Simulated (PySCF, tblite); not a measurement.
# C₇H₉BSi: geometry, infrared bands and NMR shifts

What infrared bands and NMR shifts should C₇H₉BSi (`CC#C[Si@H]1BC=CC=C1`) show?

Computed with tblite 0.8.0 and PySCF 2.14.0, with density-fitted response routines of our own, on a single molecule in the gas phase. Atoms count from 0, in the outputs and in this text.

## 1. Starting geometry

18 atoms, charge 0, multiplicity 1; geometry from: force field or distance geometry start.

Bonds of the start (Å): C0–C1 1.49, C1–C2 1.19, C2–Si3 1.82, Si3–B4 1.98, B4–C5 1.57, C5–C6 1.30, C6–C7 1.44, C7–C8 1.32, C8–Si3 1.82, C0–H9 1.10, C0–H10 1.11, C0–H11 1.11, Si3–H12 1.47, B4–H13 1.18, C5–H14 1.09, C6–H15 1.10, C7–H16 1.09, C8–H17 1.07.

## 2. Geometry optimisation with GFN2-xTB

What the job is given:

```
{"job": {"kind": "relax", "xc": "GFN2-xTB", "basis": "xTB"}, "charge": 0, "multiplicity": 1}
C      4.061700    -0.186200     0.066200
C      2.591300    -0.434100     0.019300
C      1.419700    -0.660500     0.017100
Si    -0.368900    -1.008500    -0.022800
B     -1.363700     0.201900     1.185300
C     -2.452100     1.047900     0.440800
C     -2.728500     1.025100    -0.829000
C     -2.099200     0.210700    -1.830700
C     -1.132800    -0.663800    -1.643700
H      4.559600    -0.781200    -0.708400
H      4.425900    -0.441800     1.077900
H      4.272600     0.888300    -0.092100
H     -0.603800    -2.408900     0.353400
H     -0.794900     0.666800     2.113200
H     -3.022500     1.734800     1.072900
H     -3.536400     1.698900    -1.154000
H     -2.465200     0.319100    -2.851500
H     -0.771700    -1.202100    -2.490400
```

The run is started by

```console
$ OMP_NUM_THREADS=1 python probes_run.py task.json out
```

One launch serves the whole session: the jobs run in the order shown.

Output:

```text
step      E/eV     max force
  0    -608.76676    4.067
  1    -608.93188    3.874
  2    -609.05209    2.756
  3    -609.13616    1.177
  4    -609.16866    0.576
  5    -609.20427    0.427
  6    -609.22429    0.514
  7    -609.23526    0.302
  8    -609.24246    0.234
  9    -609.24840    0.310
 10    -609.25383    0.253
 11    -609.25773    0.203
 12    -609.25983    0.111
 13    -609.26131    0.129
 14    -609.26284    0.126
 15    -609.26430    0.127
 16    -609.26547    0.095
 17    -609.26635    0.072
 18    -609.26712    0.076
 19    -609.26781    0.080
 20    -609.26839    0.071
 21    -609.26891    0.061
 22    -609.26955    0.078
 23    -609.27040    0.086
 24    -609.27139    0.106
 25    -609.27226    0.074
 26    -609.27290    0.056
 27    -609.27344    0.057
 28    -609.27404    0.083
 29    -609.27483    0.097
 30    -609.27586    0.077
 31    -609.27701    0.092
 32    -609.27801    0.078
 33    -609.27877    0.060
 34    -609.27938    0.063
 35    -609.27986    0.050
 36    -609.28029    0.046
 37    -609.28068    0.046
 38    -609.28103    0.039
 39    -609.28137    0.040
 40    -609.28170    0.038
 41    -609.28198    0.048
 42    -609.28218    0.035
 43    -609.28236    0.036
 44    -609.28256    0.034
 45    -609.28282    0.042
 46    -609.28309    0.049
 47    -609.28343    0.042
 48    -609.28373    0.043
 49    -609.28405    0.038
 50    -609.28440    0.054
 51    -609.28477    0.057
 52    -609.28509    0.036
 53    -609.28528    0.028
 54    -609.28542    0.028
 55    -609.28556    0.036
 56    -609.28572    0.033
 57    -609.28587    0.037
 58    -609.28599    0.035
 59    -609.28611    0.033
 60    -609.28622    0.028
 61    -609.28632    0.031
 62    -609.28643    0.035
 63    -609.28656    0.039
 64    -609.28675    0.054
 65    -609.28694    0.043
 66    -609.28707    0.023
 67    -609.28716    0.024
 68    -609.28726    0.030
 69    -609.28740    0.042
 70    -609.28755    0.033
 71    -609.28766    0.021
 72    -609.28772    0.018
 73    -609.28778    0.029
 74    -609.28786    0.035
 75    -609.28795    0.027
 76    -609.28802    0.018
 77    -609.28808    0.018
 78    -609.28816    0.029
 79    -609.28825    0.033
 80    -609.28832    0.023
 81    -609.28837    0.014
 82    -609.28840    0.015
 83    -609.28845    0.021
 84    -609.28852    0.025
 85    -609.28859    0.019
 86    -609.28864    0.014
 87    -609.28868    0.013
 88    -609.28871    0.019
 89    -609.28877    0.021
 90    -609.28881    0.014
 91    -609.28884    0.011
 92    -609.28886    0.012
 93    -609.28888    0.014
 94    -609.28891    0.017
 95    -609.28894    0.013
 96    -609.28895    0.008
```

The steps of the relaxation: (not every step is listed)

```
step  energy from step 0 (eV)  largest force (eV/Å)
   0                   0.0000                4.0673
   1                  -0.1651                3.8742
   2                  -0.2853                2.7560
   3                  -0.3694                1.1774
   4                  -0.4019                0.5760
   5                  -0.4375                0.4273
   6                  -0.4575                0.5139
   7                  -0.4685                0.3024
   8                  -0.4757                0.2341
  16                  -0.4987                0.0953
  24                  -0.5046                0.1063
  32                  -0.5113                0.0777
  40                  -0.5149                0.0380
  48                  -0.5170                0.0434
  56                  -0.5190                0.0331
  64                  -0.5200                0.0536
  72                  -0.5210                0.0182
  80                  -0.5216                0.0232
  88                  -0.5220                0.0186
  91                  -0.5221                0.0114
  92                  -0.5221                0.0122
  93                  -0.5221                0.0141
  94                  -0.5222                0.0175
  95                  -0.5222                0.0128
  96                  -0.5222                0.0078
```

Close pairs (by a distance rule), those that changed most:

```
  bond  before (Å)  after (Å)  change (Å)
Si3–C8       1.825      1.896      +0.071
 C5–C6       1.300      1.357      +0.057
 C0–C1       1.492      1.447      -0.045
 B4–C5       1.567      1.531      -0.036
C2–Si3       1.823      1.857      +0.034
Si3–B4       1.978      1.951      -0.027
 C7–C8       1.317      1.340      +0.023
C0–H11       1.106      1.090      -0.016
```

The next job starts from the end point, and lists it.

## 3. Infrared spectrum with GFN2-xTB

What the job is given:

```
{"job": {"kind": "ir", "xc": "GFN2-xTB", "basis": "xTB"}, "charge": 0, "multiplicity": 1}
C      4.052482    -0.199783    -0.052239
C      2.626707    -0.440378     0.012257
C      1.440745    -0.650330     0.061023
Si    -0.387259    -0.954360     0.178270
B     -1.437161     0.285881     1.258766
C     -2.471213     1.105035     0.482504
C     -2.681004     1.040234    -0.856448
C     -2.003468     0.219019    -1.832125
C     -1.023504    -0.660317    -1.583665
H      4.498294    -0.804846    -0.841885
H      4.516897    -0.462001     0.898565
H      4.245087     0.852619    -0.261807
H     -0.530577    -2.416767     0.390366
H     -1.347528     0.436174     2.420126
H     -3.106136     1.813146     1.009605
H     -3.447467     1.680106    -1.287252
H     -2.351043     0.364585    -2.851637
H     -0.602611    -1.201699    -2.420842
```

Output:

```text
mode    cm-1     km/mol
  1      26.8      0.03
  2      38.1      0.23
  3      61.8      0.36
  4     123.4      0.75
  5     170.2      4.82
  6     199.3      7.84
  7     242.4      4.76
  8     312.4      1.49
  9     313.8      4.88
 10     320.2      5.60
 11     374.7     13.25
 12     449.6      4.17
 13     524.8     34.74
 14     564.9     61.98
 15     593.3     23.23
 16     632.6     46.08
 17     671.5     61.51
 18     687.5    112.31
 19     736.5     37.37
 20     789.3     32.87
 21     852.5      1.76
 22     899.4     27.73
 23     948.7      2.14
 24     971.1      0.07
 25     997.8      2.46
 26    1016.4      5.60
 27    1017.2      5.71
 28    1094.6      0.28
 29    1147.0     32.62
 30    1196.9     10.66
 31    1269.8      2.25
 32    1347.9      5.64
 33    1383.2      0.60
 34    1405.3      3.99
 35    1453.6      5.37
 36    1454.4      6.03
 37    1544.7     99.93
 38    1622.7      2.82
 39    2068.4    405.83
 40    2317.8    188.79
 41    2611.5    171.95
 42    2987.8      4.07
 43    2994.3     85.20
 44    2998.0     22.41
 45    2998.5     23.00
 46    3005.9     43.61
 47    3011.2    157.52
 48    3044.1     55.02
```

The strongest bands and the atoms that carry them (share of the mass-weighted mode):

```
cm⁻¹  km/mol                                 atoms
 565    62.0                    H12 59 %, H13 12 %
 688   112.3  Si3 35 %, C8 13 %, B4 12 %, H12 11 %
1545    99.9    C6 42 %, C5 28 %, C7 17 %, C8 10 %
2068   405.8                              H12 97 %
2318   188.8                      C1 53 %, C2 46 %
2612   171.9                              H13 92 %
2994    85.2                    H14 45 %, H16 42 %
3011   157.5                    H15 50 %, H14 30 %
```

## 4. Nuclear shieldings: PBE0/pcSseg-1

The job, as its differences from that of step 3:

```diff
@@ -1,2 +1,2 @@
-{"job": {"kind": "ir", "xc": "GFN2-xTB", "basis": "xTB"}, "charge": 0, "multiplicity": 1}
+{"job": {"kind": "nmr", "xc": "PBE0", "basis": "pcSseg-1"}, "charge": 0, "multiplicity": 1}
 C      4.052482    -0.199783    -0.052239
```

With the program's defaults for keys left out, this is: GIAO PBE0/pcSseg-1 NMR shielding, non-relativistic, gas phase.

Output:

```text
coarse grid: 15896 points
cycle   1  E = -585.7434087757  dE =  1.139e+00  |g| = 4.857e-01  |ddm| = 4.220e+00
cycle   2  E = -585.7260269960  dE =  1.738e-02  |g| = 5.515e-01  |ddm| = 1.205e+00
cycle   3  E = -585.8029499598  dE = -7.692e-02  |g| = 1.611e-01  |ddm| = 6.726e-01
cycle   4  E = -585.8090719832  dE = -6.122e-03  |g| = 4.835e-02  |ddm| = 1.526e-01
cycle   5  E = -585.8095933416  dE = -5.214e-04  |g| = 2.018e-02  |ddm| = 5.605e-02
cycle   6  E = -585.8096876029  dE = -9.426e-05  |g| = 5.597e-03  |ddm| = 1.945e-02
cycle   7  E = -585.8096967977  dE = -9.195e-06  |g| = 1.241e-03  |ddm| = 7.488e-03
final grid: 149944 points
cycle   8  E = -585.8630063365  dE = -3.353e-05  |g| = 7.929e-03  |ddm| = 4.074e-02
cycle   9  E = -585.8629996440  dE =  6.692e-06  |g| = 9.257e-03  |ddm| = 1.687e-02
cycle  10  E = -585.8630232303  dE = -2.359e-05  |g| = 1.638e-03  |ddm| = 9.734e-03
cycle  11  E = -585.8630239874  dE = -7.571e-07  |g| = 3.753e-04  |ddm| = 1.785e-03
cycle  12  E = -585.8630240174  dE = -2.997e-08  |g| = 1.446e-04  |ddm| = 4.005e-04
cycle  13  E = -585.8630240218  dE = -4.463e-09  |g| = 6.638e-05  |ddm| = 1.588e-04
cycle  14  E = -585.8630240229  dE = -1.090e-09  |g| = 1.577e-05  |ddm| = 6.500e-05
cycle  15  E = -585.8630240230  dE = -6.855e-11  |g| = 2.623e-06  |ddm| = 1.836e-05
converged SCF energy = -585.8630240230

GIAO shielding tensors (ppm)
atom      isotropic    diamagn.    paramagn.     s11        s22        s33       span
  0 C      180.630     251.461     -70.830    172.033    172.088    197.769     25.736
  1 C       74.216     275.749    -201.533    -25.861    -23.791    272.300    298.161
  2 C      111.400     258.736    -147.335     27.644     33.979    272.578    244.934
  3 Si     445.084     883.772    -438.687    427.205    439.768    468.280     41.075
  4 B       18.853     198.518    -179.665    -69.433    -16.590    142.582    212.015
  5 C       45.178     258.299    -213.120    -85.780     36.604    184.711    270.490
  6 C       25.265     253.753    -228.488    -85.619      6.483    154.931    240.550
  7 C       39.944     254.269    -214.325    -80.367     42.919    157.279    237.646
  8 C       20.940     264.049    -243.109   -109.393     -7.360    179.572    288.965
  9 H       29.636      26.864       2.772     24.578     27.994     36.336     11.759
 10 H       29.623      26.907       2.716     24.583     27.911     36.376     11.793
 11 H       29.718      29.881      -0.163     24.707     28.118     36.330     11.623
 12 H       27.116      28.714      -1.597     23.698     25.303     32.348      8.650
 13 H       23.472      31.153      -7.681     15.884     26.494     28.039     12.155
 14 H       23.962      29.747      -5.785     21.129     23.330     27.429      6.300
 15 H       24.158      28.431      -4.273     22.329     22.823     27.322      4.993
 16 H       24.402      29.804      -5.402     22.400     22.661     28.144      5.744
 17 H       24.077      31.995      -7.917     19.455     24.507     28.270      8.815
```

It took 1.9 min on 1 thread of Intel Xeon at 2.50GHz, shared host; peak memory 0.92 GiB.

Shifts follow as δ = σ(reference) − σ, with reference shieldings (ppm) from runs at the same level and on the same kind of geometry: 1H TMS 31.72, 13C TMS 186.9, 29Si TMS 349.2, 11B BF3·OEt2 100.1. The references are single molecules in the gas phase. Atoms listed in one row are averaged.

```
       atoms                                                   environment  σ (ppm)  δ (ppm)  δ scaled to CDCl3
          C8                                                     alkene CH     20.9    166.0              160.1
          C6                                                     alkene CH     25.3    161.7              155.9
          C7                                                     alkene CH     39.9    147.0              141.5
          C5                                                     alkene CH     45.2    141.7              136.4
          C1                                                 alkyne carbon     74.2    112.7              108.1
          C2                                                 alkyne carbon    111.4     75.5               71.8
          C0                                     propargylic methyl carbon    180.6      6.3                4.2
         H13     hydrogen on a boron bonded to C, Si, in a 6-membered ring    23.47     8.24                  –
         H14                                      hydrogen on an alkene CH    23.96     7.75               7.42
         H17                                      hydrogen on an alkene CH    24.08     7.64               7.31
         H15                                      hydrogen on an alkene CH    24.16     7.56               7.23
         H16                                      hydrogen on an alkene CH    24.40     7.31               7.00
         H12  hydrogen on a silicon bonded to 2 C, B, in a 6-membered ring    27.12     4.60                  –
H9, H10, H11                       hydrogen on a propargylic methyl carbon    29.66     2.06               2.05
         Si3             silicon bonded to 2 C, B, H, in a 6-membered ring    445.1    -95.9                  –
          B4                boron bonded to C, Si, H, in a 6-membered ring     18.9     81.2                  –
```

The scaled column applies a straight-line fit of computed shieldings to shifts measured in CDCl3 (root-mean-square error 0.16 ppm for H, 1.9 ppm for C).

Charges from the same density, by scheme (e):

```
atoms  Mulliken    IAO  Hirshfeld  ESP fit
   C0     -0.16  -0.44      -0.09    -0.54
   C1     -0.15   0.00      -0.03     0.20
   C2     -0.41  -0.36      -0.18    -0.41
  Si3      0.77   0.76       0.30     0.31
   B4      0.01  -0.16       0.06     0.26
   C5     -0.32  -0.27      -0.13    -0.34
   C6     -0.10  -0.06       0.01     0.06
   C7     -0.13  -0.16      -0.05    -0.18
   C8     -0.36  -0.37      -0.11    -0.22
```

Mayer bond orders: C0–C1 1.17, C1–C2 2.54, C2–Si3 1.00, Si3–B4 0.94, B4–C5 1.10, C5–C6 1.72, C6–C7 1.17, C7–C8 1.82, C8–Si3 0.83.

Ring of atoms Si3, B4, C5, C6, C7, C8: NICS(0) 5.5, NICS(1) 0.5, NICS(1)zz 5.3 ppm (means of both faces).

## 5. Results

| quantity | value |
| --- | --- |
| strongest single infrared mode (GFN2-xTB) | 2068 cm⁻¹, 406 km/mol |
| zero-point energy (GFN2-xTB) | 82.2 kcal/mol |
| 13C shifts against TMS (PBE0/pcSseg-1) | 166.0, 161.7, 147.0, 141.7, 112.7, 75.5, 6.3 ppm |
| 1H shifts against TMS (PBE0/pcSseg-1, means over atoms taken as alike) | 8.24, 7.75, 7.64, 7.56, 7.31, 4.60, 2.06 ppm |
| 29Si shifts against TMS (PBE0/pcSseg-1) | -95.9 ppm |
| 11B shifts against BF3·OEt2 (PBE0/pcSseg-1) | 81.2 ppm |

Relaxing lowered the energy by 0.522 eV in 96 steps; the close pair that moved most is Si3–C8, from 1.825 to 1.896 Å. No mode is imaginary among the 48: a minimum at this level. The strongest single mode, at 2068 cm⁻¹, moves mainly H12. GFN2-xTB is a fitted tight-binding method: band positions and strengths are rough. Its intensities can rank the bands wrongly.
